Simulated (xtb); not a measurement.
# CH8B2 (diborane mono Me): GFN0-xTB

What is the electronic atomisation energy of CH8B2 (diborane mono Me) at GFN0-xTB? 

Program for the calculation: xtb 6.7.1.

5 further runs of the same task are left out: 5 set aside as unsound or not needed.

### Step 1. Starting point

CH8B2 has 11 atoms, charge 0, and is taken as a singlet. Geometry: relaxed at GFN2-xTB.

Bond lengths: B1–C2 1.598 Å, B1–B5 1.817 Å, B1–H3 1.177 Å, H4–B5 1.302 Å, B5–H6 1.175 Å, B5–H7 1.175 Å, B5–H8 1.303 Å, C2–H9 1.089 Å, C2–H10 1.089 Å, C2–H11 1.088 Å. Some angles: C2–B1–B5 122.4°, B1–C2–H9 111.3°, B1–C2–H10 111.3°, B1–C2–H11 113.3°, C2–B1–H3 117.8°, H3–B1–B5 119.8°, B1–B5–H4 47.1°, B1–B5–H6 120.8°, B1–B5–H7 121.2°, B1–B5–H8 47.0°.

### Step 2. Energy and forces at GFN0-xTB

The input, start.xyz:

```xyz
11
start
B     -0.376320     0.465420     0.016470
C     -0.993740    -0.833680     0.711750
H     -1.034450     1.440940    -0.006150
H      0.844690     0.745310     0.471880
B      1.282430     0.478710    -0.724670
H      1.708330     1.449990    -1.229470
H      1.960560    -0.480340    -0.717480
H      0.100300     0.204940    -1.198170
H     -1.915170    -1.143750     0.221340
H     -1.256090    -0.639390     1.750940
H     -0.320540    -1.688150     0.703570
```

Launch:

```sh
$ xtb start.xyz --grad --gfn 0 -u 0 --parallel 1 > run.log
```

The log of the run:

```text
* xtb version 6.7.1
[...]
          :  # basis functions                  28          :
[...]
          :  # electrons                        18          :
[...]
 Zeroth order Hamiltonian       ...        0 min,  0.000 sec ( 12.087%)
[...]
         ::                     SUMMARY                     ::
         :::::::::::::::::::::::::::::::::::::::::::::::::::::
         :: total energy              -9.215860849705 Eh    ::
         :: gradient norm              0.011554055473 Eh/a0 ::
         :: HOMO-LUMO gap              6.659732097185 eV    ::
         ::.................................................::
         :: H0 energy                 -9.300623115328 Eh    ::
         :: repulsion energy           0.135485625835 Eh    ::
         :: electrostat energy        -0.036590687130 Eh    ::
         :: -> Gsolv                   0.000000000000 Eh    ::
         ::    -> Gsasa                0.000000000000 Eh    ::
         ::    -> Gshift               0.000000000000 Eh    ::
         :: dispersion energy         -0.001813677217 Eh    ::
         :: short-range corr.         -0.012318995864 Eh    ::
         :: add. restraining           0.000000000000 Eh    ::
         :: total charge               0.000000000000 e     ::
         :::::::::::::::::::::::::::::::::::::::::::::::::::::
[...]
         9        2.0000           -0.4550508             -12.3826 (HOMO)
        10                         -0.2103101              -5.7228 (LUMO)
[...]
     #   Z          covCN         q      C6AA      α(0)
     1   5 B        4.261    -0.283    42.352    10.380
     2   6 C        3.671    -0.282    29.666     7.895
     3   1 H        0.937     0.098     1.802     2.099
     4   1 H        1.605     0.180     1.197     1.708
     5   5 B        4.404    -0.382    46.175    10.838
     6   1 H        0.937     0.098     1.801     2.098
     7   1 H        0.937     0.104     1.750     2.068
     8   1 H        1.608     0.180     1.196     1.707
     9   1 H        0.925     0.095     1.827     2.114
    10   1 H        0.925     0.095     1.828     2.114
    11   1 H        0.925     0.096     1.824     2.112
[...]
          | TOTAL ENERGY               -9.215860849705 Eh   |
          | GRADIENT NORM               0.011554055473 Eh/α |
          | HOMO-LUMO GAP               6.659732097185 eV   |
           -------------------------------------------------
[...]
```

Standard error:

```text
normal termination of xtb
```

Run time: 0.029 s. Hardware: 1 thread of Intel Xeon 6975P-C (Granite Rapids), shared host.

### Step 3. The B atom: the energy at GFN0-xTB

The input, xcontrol:

```
$chrg 0
$spin 1
$end
```

The input, coord:

```
$coord
      0.000000000000      0.000000000000      0.000000000000  b
$end
```

Run the same way, it converges to -1.11287 Eh (log not shown).

### Step 4. The C atom: a single-point energy at GFN0-xTB

The input, .CHRG:

```
0
```

The input, .UHF:

```
2
```

The input, struc.xyz:

```xyz
1

C      0.000000     0.000000     0.000000
```

Run the same way, it converges to -1.87986 Eh (log not shown).

### Step 5. The H atom: a single-point energy at GFN0-xTB

The input, start.xyz:

```xyz
1
start
H      0.00000000     0.00000000     0.00000000
```

Run the same way, it converges to -0.43814 Eh (log not shown).

### Step 6. Results

Level: GFN0-xTB.

```
                                quantity         value
                  molecule: total energy   -9.21586 Eh
                 molecule: dipole moment        0.37 D
                   molecule: HOMO energy     -12.38 eV
                   molecule: LUMO energy      -5.72 eV
                 molecule: HOMO–LUMO gap       6.66 eV
             molecule: dispersion energy  -4.76 kJ/mol
      molecule: largest force on an atom    0.320 eV/Å
molecule: mean polarisability (D4 model)    45.1 bohr³
                    B atom: total energy   -1.11287 Eh
                   B atom: dipole moment        0.00 D
     B atom: HOMO energy (partly filled)      -7.18 eV
                     B atom: LUMO energy      -7.18 eV
  B atom: mean polarisability (D4 model)    22.1 bohr³
                    C atom: total energy   -1.87986 Eh
                   C atom: dipole moment        0.00 D
     C atom: HOMO energy (partly filled)      -9.80 eV
                     C atom: LUMO energy      -9.80 eV
  C atom: mean polarisability (D4 model)    12.3 bohr³
                    H atom: total energy   -0.43814 Eh
                   H atom: dipole moment        0.00 D
     H atom: HOMO energy (partly filled)     -11.92 eV
  H atom: mean polarisability (D4 model)     5.0 bohr³
           electronic atomisation energy     43.678 eV
```

The method runs without spin polarisation, so open shells lack the exchange term that lowers high spin: such energies come out too high. The largest force (molecule) is 0.32 eV/Å: the shape isn't a stationary point for this species at this level. Taking the molecule apart into free atoms costs 43.68 eV (1007 kcal/mol), before zero-point energy and without spin-orbit coupling. Tight-binding and semi-empirical models aren't fitted to free atoms, so this value can be far from the true one.
